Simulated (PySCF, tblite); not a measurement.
# C3H11AlOSi: Lewis adducts, NMR shifts, part 3 of 4

tblite 0.8.0 and PySCF 2.14.0. Atoms count from 0. The steps go on from the part before.

## Step 18: Harmonic vibrations with GFN2-xTB

Job settings and geometry (Å):

```
{"job": {"kind": "ir", "xc": "GFN2-xTB", "basis": "xTB"}, "charge": -1, "multiplicity": 1}
C     -0.475300     1.373460    -1.417489
Si    -0.083044     0.158226     0.016487
C     -0.105590     1.199815     1.629642
C     -1.567209    -1.052672     0.128613
O      1.291562    -0.593760    -0.191965
Al     2.811517    -1.494834    -0.433457
H     -0.546640     0.841268    -2.361023
H     -1.411389     1.905124    -1.263391
H      0.313276     2.112548    -1.522367
H      0.702285     1.925450     1.628928
H     -1.039834     1.741470     1.758700
H      0.032671     0.563395     2.498361
H     -1.429765    -1.747862     0.951129
H     -2.513479    -0.538678     0.280536
H     -1.649759    -1.641223    -0.780024
H      2.654965    -2.229954    -1.833370
H      2.919423    -2.483686     0.804966
O      4.146439    -0.474725    -0.468540
H      4.854834     0.152017    -0.481163
```

Output:

```text
mode    cm-1     km/mol
  1       9.3     10.42
  2      52.6      1.04
  3      68.0      2.60
  4      74.6      0.06
  5      95.8      0.07
  6      98.3      0.06
  7     152.0      0.34
  8     169.2      0.18
  9     177.5      0.25
 10     203.6      4.80
 11     255.5     11.76
 12     279.1     22.59
 13     321.5     70.48
 14     346.8     89.85
 15     402.7     19.47
 16     470.0     89.39
 17     543.7      0.26
 18     629.7      0.19
 19     694.4    360.55
 20     699.4     35.98
 21     701.2     30.79
 22     764.1      0.01
 23     771.1    560.84
 24     780.9      1.04
 25     781.4      0.70
 26     832.4      5.87
 27     838.8    215.83
 28     839.1     32.05
 29     848.5    631.34
 30    1102.7    602.39
 31    1365.9      7.37
 32    1366.4      6.52
 33    1368.6      4.84
 34    1497.6    737.94
 35    1502.8      0.16
 36    1508.4      1.84
 37    1508.9     46.60
 38    1512.2      0.25
 39    1512.6      0.02
 40    1518.8      1.14
 41    1593.2    169.26
 42    3010.3      0.81
 43    3010.8      0.68
 44    3018.3    234.26
 45    3032.9      0.58
 46    3037.2     30.67
 47    3037.7     67.17
 48    3040.5     28.00
 49    3043.0     78.43
 50    3043.6    103.82
 51    3766.5     10.39
ZPE 366.656  H(298)-E 405.023  G(298)-E 264.380 kJ/mol  S 471.72 J/(mol K)
```

Which atoms move in the most intense modes:

| cm⁻¹ | km/mol | atoms |
| --- | --- | --- |
| 694 | 360.6 | H16 35 %, H15 35 %, O17 22 % |
| 771 | 560.8 | O17 26 %, Al5 25 %, H16 22 %, H15 22 % |
| 839 | 215.8 | Si1 19 %, H12 17 %, H14 16 %, H11 11 % |
| 848 | 631.3 | H15 19 %, H16 19 %, Al5 13 % |
| 1103 | 602.4 | O4 64 %, Si1 33 % |
| 1498 | 737.9 | H15 47 %, H16 45 % |
| 1593 | 169.3 | H16 50 %, H15 48 % |
| 3018 | 234.3 | H7 35 %, H13 31 %, H10 28 % |

## Step 19: Geometry optimisation at PBE0-D3(BJ)/ma-def2-SVP

This step treats C₃H₁₂AlO₂Si−, `C[Si](C)(C)[O][AlH2-][OH]`.

Settings changed since step 18:

```diff
@@ -1,2 +1,2 @@
-{"job": {"kind": "ir", "xc": "GFN2-xTB", "basis": "xTB"}, "charge": -1, "multiplicity": 1}
+{"job": {"xc": "PBE0", "basis": "ma-def2-SVP", "d3": "d3bj", "grid": 1, "kind": "geom"}, "charge": -1, "multiplicity": 1}
 C     -0.475300     1.373460    -1.417489
```

Output:

```text
step   0  E = -803.24023671  max force = 0.029680
step   1  E = -803.24815351  max force = 0.009293
step   2  E = -803.25279835  max force = 0.011807
step   3  E = -803.25352145  max force = 0.003325
step   4  E = -803.25288949  max force = 0.007846
step   5  E = -803.25377860  max force = 0.002087
step   6  E = -803.25383864  max force = 0.001110
step   7  E = -803.25386266  max force = 0.000468
step   8  E = -803.25394823  max force = 0.002364
step   9  E = -803.25383955  max force = 0.005112
step  10  E = -803.25401478  max force = 0.002589
step  11  E = -803.25404202  max force = 0.001535
step  12  E = -803.25405406  max force = 0.000470
step  13  E = -803.25406246  max force = 0.000807
step  14  E = -803.25304629  max force = 0.006236
step  15  E = -803.25406086  max force = 0.003489
step  16  E = -803.25414601  max force = 0.002596
step  17  E = -803.25422572  max force = 0.002533
step  18  E = -803.25427316  max force = 0.002039
step  19  E = -803.25433169  max force = 0.003196
step  20  E = -803.25440542  max force = 0.001096
step  21  E = -803.25451490  max force = 0.000953
step  22  E = -803.25469456  max force = 0.002033
step  23  E = -803.25480027  max force = 0.001771
step  24  E = -803.25484480  max force = 0.000462
step  25  E = -803.25485114  max force = 0.000331
optimisation converged
```

It took 6.6 min on 1 thread of Intel Xeon Platinum 8375C at 2.90GHz, shared host; peak memory 0.9 GiB.

Along the way: (the energy doesn't fall at every step)

| step | energy from step 0 (eV) | largest force component (eV/Å) |
| --- | --- | --- |
| 0 | 0.0000 | 1.5262 |
| 1 | -0.2154 | 0.4779 |
| 2 | -0.3418 | 0.6071 |
| 3 | -0.3615 | 0.1710 |
| 4 | -0.3443 | 0.4035 |
| 5 | -0.3685 | 0.1073 |
| 6 | -0.3701 | 0.0571 |
| 7 | -0.3708 | 0.0241 |
| 8 | -0.3731 | 0.1216 |
| 9 | -0.3702 | 0.2629 |
| 10 | -0.3749 | 0.1331 |
| 11 | -0.3757 | 0.0789 |
| 12 | -0.3760 | 0.0242 |
| 13 | -0.3762 | 0.0415 |
| 14 | -0.3486 | 0.3207 |
| 15 | -0.3762 | 0.1794 |
| 16 | -0.3785 | 0.1335 |
| 17 | -0.3807 | 0.1303 |
| 18 | -0.3820 | 0.1048 |
| 19 | -0.3835 | 0.1643 |
| 20 | -0.3856 | 0.0564 |
| 21 | -0.3885 | 0.0490 |
| 22 | -0.3934 | 0.1045 |
| 23 | -0.3963 | 0.0911 |
| 24 | -0.3975 | 0.0238 |
| 25 | -0.3977 | 0.0170 |

Close pairs (by a distance rule), those that changed most:

| bond | before (Å) | after (Å) | change (Å) |
| --- | --- | --- | --- |
| Al5–O17 | 1.680 | 1.794 | +0.113 |
| Al5–H15 | 1.589 | 1.652 | +0.063 |
| Al5–H16 | 1.588 | 1.628 | +0.039 |
| Si1–O4 | 1.581 | 1.620 | +0.039 |
| Si1–C2 | 1.920 | 1.893 | -0.028 |
| C0–Si1 | 1.920 | 1.894 | -0.027 |
| Si1–C3 | 1.919 | 1.894 | -0.024 |
| C3–H12 | 1.086 | 1.102 | +0.017 |

The end geometry stands in the next job.

| at the end point | value |
| --- | --- |
| point group (found at 0.08 Å tolerance) | C1 |
| rotational constants (GHz, main isotopes) | 2.634, 0.895, 0.857 |

## Step 20: Single point (C3H12AlO2Si−): wB97X-D3(BJ)/ma-def2-SVP

Geometry: PBE0-D3(BJ)/ma-def2-SVP.

Job settings and geometry (Å):

```
{"job": {"kind": "sp", "xc": "wB97X", "basis": "ma-def2-SVP", "d3": "d3bj", "grid": 2}, "charge": -1, "multiplicity": 1}
C     -0.099353     1.068829    -1.430319
Si    -0.024745     0.187162     0.243734
C     -0.027260     1.508605     1.598602
C     -1.620903    -0.815862     0.429259
O      1.282482    -0.759797     0.379560
Al     2.579065    -1.681532    -0.452547
H     -0.078938     0.326109    -2.244311
H     -1.009537     1.683068    -1.537241
H      0.776835     1.725160    -1.559461
H      0.884288     2.123869     1.527414
H     -0.903520     2.175420     1.530038
H     -0.030828     1.035048     2.593920
H     -1.640893    -1.324215     1.407157
H     -2.520351    -0.181512     0.351230
H     -1.676476    -1.592594    -0.350585
H      1.997294    -2.058256    -1.951835
H      2.964054    -2.970695     0.463836
O      4.037684    -0.656698    -0.653031
H      4.003178    -0.076297    -1.415360
```

Output:

```text
coarse grid: 16120 points
cycle   1  E = -803.5885865279  dE =  1.541e-01  |g| = 1.051e+00  |ddm| = 4.057e+00
cycle   2  E = -803.5208634693  dE =  6.772e-02  |g| = 1.278e+00  |ddm| = 2.095e+00
cycle   3  E = -803.8282564669  dE = -3.074e-01  |g| = 7.811e-02  |ddm| = 1.156e+00
cycle   4  E = -803.8296531260  dE = -1.397e-03  |g| = 4.226e-02  |ddm| = 1.389e-01
cycle   5  E = -803.8300751082  dE = -4.220e-04  |g| = 1.282e-02  |ddm| = 5.608e-02
cycle   6  E = -803.8301082182  dE = -3.311e-05  |g| = 3.453e-03  |ddm| = 1.725e-02
cycle   7  E = -803.8301116131  dE = -3.395e-06  |g| = 5.806e-04  |ddm| = 7.179e-03
final grid: 144320 points
cycle   8  E = -803.9566544030  dE = -2.154e-05  |g| = 6.046e-03  |ddm| = 2.693e-02
cycle   9  E = -803.9566526981  dE =  1.705e-06  |g| = 7.038e-03  |ddm| = 9.252e-03
cycle  10  E = -803.9566616938  dE = -8.996e-06  |g| = 3.178e-04  |ddm| = 4.788e-03
cycle  11  E = -803.9566617194  dE = -2.564e-08  |g| = 1.762e-04  |ddm| = 6.085e-04
cycle  12  E = -803.9566617273  dE = -7.882e-09  |g| = 4.850e-05  |ddm| = 3.034e-04
converged SCF energy = -803.9566617273
```

Run time: 14 s. Hardware: 1 thread of Intel Xeon Platinum 8375C at 2.90GHz, shared host; peak memory 0.99 GiB.

## Step 21: Single point (C₃H₁₂AlO₂Si−): wB97X-D3(BJ)/ma-def2-SVP in dichloromethane

Geometry: PBE0-D3(BJ)/ma-def2-SVP.

Settings changed since step 20:

```diff
@@ -1,2 +1,2 @@
-{"job": {"kind": "sp", "xc": "wB97X", "basis": "ma-def2-SVP", "d3": "d3bj", "grid": 2}, "charge": -1, "multiplicity": 1}
+{"job": {"kind": "sp", "xc": "wB97X", "basis": "ma-def2-SVP", "d3": "d3bj", "grid": 2, "solvent": "dichloromethane"}, "charge": -1, "multiplicity": 1}
 C     -0.099353     1.068829    -1.430319
```

Output:

```text
final grid: 144320 points
cycle   1  E = -804.0349845510  dE = -2.787e-03  |g| = 2.686e-02  |ddm| = 3.858e-01
cycle   2  E = -804.0352114497  dE = -2.269e-04  |g| = 2.194e-02  |ddm| = 1.004e-01
cycle   3  E = -804.0353081994  dE = -9.675e-05  |g| = 5.807e-03  |ddm| = 2.502e-02
cycle   4  E = -804.0353247030  dE = -1.650e-05  |g| = 1.355e-03  |ddm| = 2.410e-02
cycle   5  E = -804.0353255969  dE = -8.939e-07  |g| = 5.652e-04  |ddm| = 5.636e-03
cycle   6  E = -804.0353256770  dE = -8.008e-08  |g| = 1.645e-04  |ddm| = 8.731e-04
cycle   7  E = -804.0353256870  dE = -1.003e-08  |g| = 6.363e-05  |ddm| = 5.374e-04
cycle   8  E = -804.0353256886  dE = -1.523e-09  |g| = 8.769e-06  |ddm| = 1.987e-04
converged SCF energy = -804.0353256886
```

Wall time 15 s (1 thread of Intel Xeon Platinum 8375C at 2.90GHz, shared host); peak memory 1.3 GiB.

## Step 22: Lewis adducts: wB97X-D3(BJ)/ma-def2-SVP

This step combines the energies above: geometries from PBE0-D3(BJ)/ma-def2-SVP, zero-point and thermal terms from GFN2-xTB.

Job settings and geometry (Å):

```
{"job": {"kind": "la", "atoms": [5], "partners": ["H-", "F-", "H2O", "OH-"], "geom": {"xc": "PBE0", "basis": "ma-def2-SVP", "d3": "d3bj", "grid": 1}, "level": {"xc": "wB97X", "basis": "ma-def2-SVP", "d3": "d3bj", "solvents": ["dichloromethane"]}}, "charge": 0, "multiplicity": 1}
C     -0.452721     1.318671    -1.425560
Si    -0.240287     0.159895     0.034213
C     -0.056908     1.143638     1.620832
C     -1.702548    -1.009187     0.155738
O      1.137598    -0.745719    -0.194573
Al     2.544149    -1.668229    -0.407204
H     -0.509726     0.757587    -2.371530
H     -1.373890     1.915535    -1.328838
H      0.395014     2.018254    -1.497773
H      0.816189     1.813679     1.576533
H     -0.948540     1.764020     1.806492
H      0.073804     0.473265     2.484807
H     -1.582972    -1.710594     0.996449
H     -2.641532    -0.453654     0.310206
H     -1.809537    -1.599278    -0.768132
H      3.088582    -1.889148    -1.879053
H      3.253691    -2.271162     0.875322
```

Output (the driver's rows laid out field by field):

```text
Lewis adducts, wB97X-D3(BJ)/ma-def2-SVP // PBE0-D3(BJ)/ma-def2-SVP

row 1
  formula                 C3H12AlOSi
  charge                  -1
  multiplicity            1
  smiles                  C[Si](C)(C)[O][AlH3-]
  kept                    yes
  pieces                  1
  point_group             C1
  partner                 H-
  start_atom              5
  bound_to                5 Al 1.646
  nearest                 5 Al 1.646
  parent_bonds_kept       yes
  electronic              301.69
  enthalpy                294.45
  free_energy             263.52
  solution                dichloromethane 182.86
  partner_charge          -0.3

row 2
  formula                 C3H11AlFOSi
  charge                  -1
  multiplicity            1
  smiles                  C[Si](C)(C)[O][AlH2-][F]
  kept                    yes
  pieces                  1
  point_group             C1
  partner                 F-
  start_atom              5
  bound_to                5 Al 1.749
  nearest                 5 Al 1.749
  parent_bonds_kept       yes
  electronic              382.46
  enthalpy                380.74
  free_energy             344.33
  solution                dichloromethane 226.67
  partner_charge          -0.644

row 3
  formula                 C3H13AlO2Si
  charge                  0
  multiplicity            1
  smiles                  C[Si](C)(C)[O][AlH2-][OH2+]
  kept                    yes
  pieces                  1
  point_group             C1
  partner                 H2O
  start_atom              5
  bound_to                5 Al 2.025
  nearest                 5 Al 2.025
  parent_bonds_kept       yes
  electronic              91.09
  enthalpy                86.7
  free_energy             45.8
  solution                dichloromethane 86.34
  partner_charge          0.188

row 4
  formula                 C3H12AlO2Si
  charge                  -1
  multiplicity            1
  smiles                  C[Si](C)(C)[O][AlH2-][OH]
  kept                    yes
  pieces                  1
  point_group             C1
  partner                 OH-
  start_atom              5
  bound_to                5 Al 1.794
  nearest                 5 Al 1.794
  parent_bonds_kept       yes
  electronic              399.33
  enthalpy                391.7
  free_energy             350.26
  solution                dichloromethane 255.54
  partner_charge          -0.565
```

Wall time 21 min (1 thread of Intel Xeon Platinum 8375C at 2.90GHz, shared host).

Some single points behind these values are not shown above.

Energy given off on binding (kJ/mol, gas phase, 298 K for the thermal columns):

| partner | nearest atom | electronic | enthalpy | free energy |
| --- | --- | --- | --- | --- |
| H- | Al5, 1.65 Å | 301.7 | 294.4 | 263.5 |
| F- | Al5, 1.75 Å | 382.5 | 380.7 | 344.3 |
| H2O | Al5, 2.02 Å | 91.1 | 86.7 | 45.8 |
| OH- | Al5, 1.79 Å | 399.3 | 391.7 | 350.3 |

Enthalpies in a continuum (kJ/mol, same sign): dichloromethane: H- 182.9, F- 226.7, H2O 86.3, OH- 255.5.

## Step 23: NMR shifts: GIAO PBE0/pcSseg-1

Settings changed since step 22:

```diff
@@ -1,2 +1,2 @@
-{"job": {"kind": "la", "atoms": [5], "partners": ["H-", "F-", "H2O", "OH-"], "geom": {"xc": "PBE0", "basis": "ma-def2-SVP", "d3": "d3bj", "grid": 1}, "level": {"xc": "wB97X", "basis": "ma-def2-SVP", "d3": "d3bj", "solvents": ["dichloromethane"]}}, "charge": 0, "multiplicity": 1}
+{"job": {"kind": "nmr", "xc": "PBE0", "basis": "pcSseg-1", "pop": false}, "charge": 0, "multiplicity": 1}
 C     -0.452721     1.318671    -1.425560
```

With the program's defaults for keys left out, this is: GIAO PBE0/pcSseg-1 NMR shielding, non-relativistic, gas phase.

Output:

```text
coarse grid: 14416 points
cycle   1  E = -727.4781248397  dE =  1.464e-01  |g| = 9.350e-01  |ddm| = 3.566e+00
cycle   2  E = -727.0716116764  dE =  4.065e-01  |g| = 1.671e+00  |ddm| = 1.889e+00
cycle   3  E = -727.6422810199  dE = -5.707e-01  |g| = 2.371e-01  |ddm| = 1.439e+00
cycle   4  E = -727.6540028001  dE = -1.172e-02  |g| = 5.956e-02  |ddm| = 2.144e-01
cycle   5  E = -727.6548570267  dE = -8.542e-04  |g| = 1.035e-02  |ddm| = 5.403e-02
cycle   6  E = -727.6548858800  dE = -2.885e-05  |g| = 2.757e-03  |ddm| = 1.504e-02
cycle   7  E = -727.6548877138  dE = -1.834e-06  |g| = 2.958e-04  |ddm| = 3.165e-03
final grid: 127744 points
cycle   8  E = -727.6987805971  dE = -1.599e-05  |g| = 1.009e-02  |ddm| = 1.837e-02
cycle   9  E = -727.6987563446  dE =  2.425e-05  |g| = 1.518e-02  |ddm| = 1.684e-02
cycle  10  E = -727.6988014875  dE = -4.514e-05  |g| = 1.883e-03  |ddm| = 1.059e-02
cycle  11  E = -727.6988022143  dE = -7.268e-07  |g| = 1.057e-04  |ddm| = 1.357e-03
cycle  12  E = -727.6988022166  dE = -2.291e-09  |g| = 3.073e-05  |ddm| = 1.504e-04
cycle  13  E = -727.6988022169  dE = -2.137e-10  |g| = 7.552e-06  |ddm| = 4.089e-05
converged SCF energy = -727.6988022169

GIAO shielding tensors (ppm)
atom      isotropic    diamagn.    paramagn.     s11        s22        s33       span
  0 C      181.915     256.147     -74.232    173.458    181.887    190.401     16.942
  1 Si     338.098     880.265    -542.168    324.058    326.880    363.354     39.296
  2 C      181.778     256.188     -74.409    173.224    181.733    190.379     17.155
  3 C      181.517     256.290     -74.773    172.153    181.993    190.404     18.252
  4 O      218.583     397.109    -178.526    151.316    209.266    295.166    143.851
  5 Al     388.528     794.777    -406.249    324.050    382.719    458.814    134.763
  6 H       30.939      31.296      -0.357     27.111     28.510     37.196     10.086
  7 H       31.382      30.837       0.545     27.499     28.791     37.857     10.357
  8 H       31.034      31.325      -0.290     27.223     28.657     37.223     10.000
  9 H       31.055      31.339      -0.283     27.276     28.625     37.264      9.987
 10 H       31.374      30.848       0.526     27.493     28.782     37.847     10.354
 11 H       30.936      31.346      -0.410     27.108     28.548     37.153     10.045
 12 H       31.014      31.341      -0.327     27.217     28.604     37.220     10.003
 13 H       31.359      30.843       0.516     27.474     28.737     37.865     10.391
 14 H       31.032      31.335      -0.303     27.246     28.658     37.192      9.946
 15 H       26.658      28.644      -1.986     23.203     24.827     31.943      8.739
 16 H       26.654      28.663      -2.009     23.199     24.839     31.923      8.724
```

It took 18 s on 1 thread of Intel Xeon Platinum 8375C at 2.90GHz, shared host; peak memory 1 GiB.

No reference compound was run at this level, so shieldings alone are listed. Atoms listed in one row are averaged.

| atoms | environment | σ (ppm) |
| --- | --- | --- |
| C0, C2, C3 | methyl carbon bonded to Si | 181.7 |
| H15, H16 | hydrogen on an aluminium bonded to O | 26.66 |
| H6, H7, H8, H9, H10 and 4 more | hydrogen on a methyl carbon bonded to Si | 31.13 |
| Si1 | silicon bonded to 3 C, O | 338.1 |
| O4 | oxygen bonded to Al, Si | 218.6 |
| Al5 | aluminium bonded to O, 2 H | 388.5 |

## Step 24: NMR shifts (C₃H₁₂AlOSi−): GIAO PBE0/pcSseg-1

Job settings and geometry (Å):

```
{"job": {"kind": "nmr", "xc": "PBE0", "basis": "pcSseg-1", "pop": false}, "charge": -1, "multiplicity": 1}
C     -0.503920     1.337442    -1.419103
Si    -0.169637     0.171633     0.035995
C     -0.044799     1.234694     1.598775
C     -1.687220    -0.945384     0.229418
O      1.166645    -0.695844    -0.198922
Al     2.730638    -1.539999    -0.443331
H     -0.573877     0.763080    -2.356875
H     -1.438835     1.908227    -1.289106
H      0.327124     2.052813    -1.528728
H      0.810739     1.924931     1.522525
H     -0.958043     1.829357     1.769672
H      0.122225     0.593994     2.479672
H     -1.550281    -1.628963     1.082754
H     -2.612099    -0.366554     0.391461
H     -1.818023    -1.563109    -0.673768
H      2.700510    -2.284415    -1.909493
H      2.921071    -2.647139     0.757899
H      3.940189    -0.425402    -0.392452
```

Method: GIAO PBE0/pcSseg-1 NMR shielding, non-relativistic, gas phase.

Output:

```text
coarse grid: 15032 points
cycle   1  E = -728.0915400701  dE = -1.081e-02  |g| = 9.703e-01  |ddm| = 3.614e+00
cycle   2  E = -727.7106397021  dE =  3.809e-01  |g| = 1.677e+00  |ddm| = 2.878e+00
cycle   3  E = -728.2858589052  dE = -5.752e-01  |g| = 2.403e-01  |ddm| = 2.211e+00
cycle   4  E = -728.2977351663  dE = -1.188e-02  |g| = 6.247e-02  |ddm| = 2.270e-01
cycle   5  E = -728.2987033121  dE = -9.681e-04  |g| = 6.687e-03  |ddm| = 5.594e-02
cycle   6  E = -728.2987155208  dE = -1.221e-05  |g| = 2.244e-03  |ddm| = 1.075e-02
cycle   7  E = -728.2987167585  dE = -1.238e-06  |g| = 3.482e-04  |ddm| = 2.955e-03
final grid: 133112 points
cycle   8  E = -728.3428679060  dE = -1.502e-05  |g| = 1.003e-02  |ddm| = 2.094e-02
cycle   9  E = -728.3428417741  dE =  2.613e-05  |g| = 1.537e-02  |ddm| = 1.892e-02
cycle  10  E = -728.3428887841  dE = -4.701e-05  |g| = 1.804e-03  |ddm| = 1.235e-02
cycle  11  E = -728.3428894393  dE = -6.551e-07  |g| = 1.145e-04  |ddm| = 1.471e-03
cycle  12  E = -728.3428894418  dE = -2.587e-09  |g| = 3.502e-05  |ddm| = 1.569e-04
cycle  13  E = -728.3428894421  dE = -2.774e-10  |g| = 9.126e-06  |ddm| = 4.830e-05
converged SCF energy = -728.3428894421

GIAO shielding tensors (ppm)
atom      isotropic    diamagn.    paramagn.     s11        s22        s33       span
  0 C      180.928     255.931     -75.003    173.039    180.547    189.199     16.159
  1 Si     367.753     879.573    -511.820    341.555    342.251    419.453     77.898
  2 C      180.955     255.939     -74.984    173.261    180.429    189.176     15.915
  3 C      180.802     255.952     -75.149    172.632    180.605    189.170     16.537
  4 O      279.952     396.497    -116.545    232.394    302.836    304.627     72.233
  5 Al     462.969     793.451    -330.482    445.809    447.334    495.763     49.954
  6 H       31.312      31.917      -0.605     27.837     29.020     37.078      9.241
  7 H       32.078      31.881       0.197     28.488     29.773     37.974      9.486
  8 H       31.334      31.857      -0.524     27.834     29.119     37.048      9.214
  9 H       31.297      31.839      -0.542     27.797     29.053     37.041      9.244
 10 H       32.077      31.875       0.203     28.498     29.776     37.958      9.460
 11 H       31.342      31.928      -0.586     27.874     29.057     37.094      9.219
 12 H       31.329      31.975      -0.646     27.821     29.078     37.087      9.267
 13 H       32.081      31.939       0.143     28.496     29.778     37.971      9.475
 14 H       31.348      31.987      -0.639     27.844     29.103     37.097      9.252
 15 H       27.082      29.284      -2.202     23.983     25.948     31.315      7.332
 16 H       27.082      29.288      -2.206     23.982     25.949     31.315      7.332
 17 H       27.066      29.285      -2.219     23.946     26.025     31.228      7.282
```

Wall time 19 s (1 thread of Intel Xeon Platinum 8375C at 2.90GHz, shared host); peak memory 1.1 GiB.

No reference compound was run at this level, so shieldings alone are listed. Atoms listed in one row are averaged.

| atoms | environment | σ (ppm) |
| --- | --- | --- |
| C0, C2, C3 | methyl carbon bonded to Si | 180.9 |
| H15, H16, H17 | hydrogen on an aluminium bonded to O | 27.08 |
| H6, H7, H8, H9, H10 and 4 more | hydrogen on a methyl carbon bonded to Si | 31.58 |
| Si1 | silicon bonded to 3 C, O | 367.8 |
| O4 | oxygen bonded to Al, Si | 280.0 |
| Al5 | aluminium bonded to O, 3 H | 463.0 |

(Continued in part 4 of 4.)
